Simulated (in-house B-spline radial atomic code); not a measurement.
**Be: excited configurations**

Wanted: excitation energies of Be as differences of total energies (ΔSCF).

The numbers are computed with in-house B-spline radial atomic code version 1 (scalar-relativistic (spin-free one-electron X2C) M06-2X, spin-polarised, spherical density, exact exchange averaged over the configuration, Fermi nucleus, basis-set limit), except any that are marked as measured or tabulated.

## 1. Starting point

| Item | Value |
| --- | --- |
| element | beryllium (Z = 4) |
| charge | 0 |
| electrons | 4 |
| configuration | [He] 2s2 |
| Hamiltonian | scalar-relativistic (X2C) |
| nucleus | Fermi, rms radius 2.519 fm |

The outer shells:

[He] 2s2
```
[He] core
2s [↑↓]
```

Where spins are not typed, each open shell is filled with up spins first.

## 2. The base configuration

Settings, as recorded:

```ini
Z = 4
electrons = 4.0
configuration = [He] 2s2
hamiltonian = x2c
method = m062x
spin_polarised = True
nucleus = fermi
rms_radius = 2.519
mass_number = 9
atomic_mass = 9.012183062
speed_of_light = 137.035999084
exact_exchange = averaged over the configuration
```

On the command line:

```
> python run_scf.py task.json out
```

The settings of every run stand in task.json; they run in order.

Main fields of the result record, rounded:

```text
{
  "status": "converged",
  "warnings": ["states collapsed into the nucleus by a negative tau potential were left out of the aufbau"],
  "scf [iteration, energy, orbital gradient]": [
    [1, -14.6688456818, 0.0117],
    [2, -14.6707670059, 0.00372],
    [3, -14.6708043803, 0.00114],
    [4, -14.670810139, 0.000347],
    [5, -14.6708120343, 0.000133],
    [6, -14.6708121555, 3.31e-05],
    [7, -14.6708121676, 6.88e-06],
    [8, -14.6708121695, 6.09e-07],
    [9, -14.6708121693, 7.48e-06],
    [10, -14.6708121693, 7.67e-06],
    [11, -14.6708121419, 0.000114],
    [12, -14.670812134, 0.000102],
    [13, -14.6708121362, 0.000122],
    [14, -14.6708121299, 0.000136],
    [15, -14.6708119074, 0.000327],
    [16, -14.6708119796, 0.000281],
    [17, -14.6708121694, 1.44e-07],
    [18, -14.6708121695, 4.01e-08]
  ],
  "energy [hartree]": {"total": -14.6708121695, "kinetic": 14.6159281702, "nuclear": -33.7122947433, "coulomb": 7.18959255051, "exact_exchange": -1.43906538889, "xc": -1.32497275801},
  "orbitals [hartree, bohr; first row names the columns]": [
    ["name", "occ", "eps", "<r>", "<r^2>", "<1/r>", "r_max"],
    ["1s up", 1.0, -4.3127859, 0.41902, 0.2387, 3.6732, 0.26426],
    ["1s down", 1.0, -4.3127859, 0.41902, 0.2387, 3.6732, 0.26426],
    ["2s up", 1.0, -0.26756309, 2.5949, 8.1083, 0.54222, 1.9786],
    ["2s down", 1.0, -0.2675631, 2.5949, 8.1083, 0.54222, 1.9786]
  ],
  "sum_r [bohr^k]": {"-1": 8.430942, "1": 6.027921, "2": 16.69394}
}
```

Wall time 1.3 s (1 thread, shared host).

Meta-GGA runs start from a PBE run whose iterations are not counted.

## 3. Run with [He] 2s1 2p1

The settings differ from step 2 so:

```diff
@@ -2,3 +2,3 @@
 electrons = 4.0
-configuration = [He] 2s2
+configuration = [He] 2s1 2p1
 hamiltonian = x2c
```

Main fields:

```text
{
  "status": "converged",
  "warnings": ["states collapsed into the nucleus by a negative tau potential were left out of the aufbau"],
  "iterations": 15,
  "energy [hartree]": {"total": -14.5795861475, "kinetic": 14.5434564707, "nuclear": -33.4718012625, "coulomb": 7.04344646633, "exact_exchange": -1.37629580126, "xc": -1.31839202078},
  "orbitals [hartree, bohr; first row names the columns]": [
    ["name", "occ", "eps", "<r>"],
    ["1s up", 1.0, -4.3340223, 0.41784],
    ["1s down", 1.0, -4.3183345, 0.41943],
    ["2s up", 1.0, -0.30902456, 2.5454],
    ["2p up", 1.0, -0.18203437, 2.7929]
  ],
  "sum_r [bohr^k]": {"-1": 8.370773, "1": 6.175543, "2": 17.96071},
  "energy_minus_base [hartree]": 0.091226022
}
```

Wall time 1.4 s (1 thread, shared host).

energy_minus_base is the energy less that of the reference run.

## 4. All configurations in order

| net move | configuration | 2|M_S|+1 | energy above the reference (eV) | largest <r> (bohr) |
| --- | --- | --- | --- | --- |
| 2s → 2p | [He] 2s1 2p1 | 3 | 2.482 | 2.79 |

**Reading.** The promotion costs 2.482 eV. The reference has 2|M_S|+1 = 1; 1 of the configurations differ from it in spin. These are spherical averages at the typed spins, not spectroscopic levels.

Members of this set that are not shown: 3 did not converge.
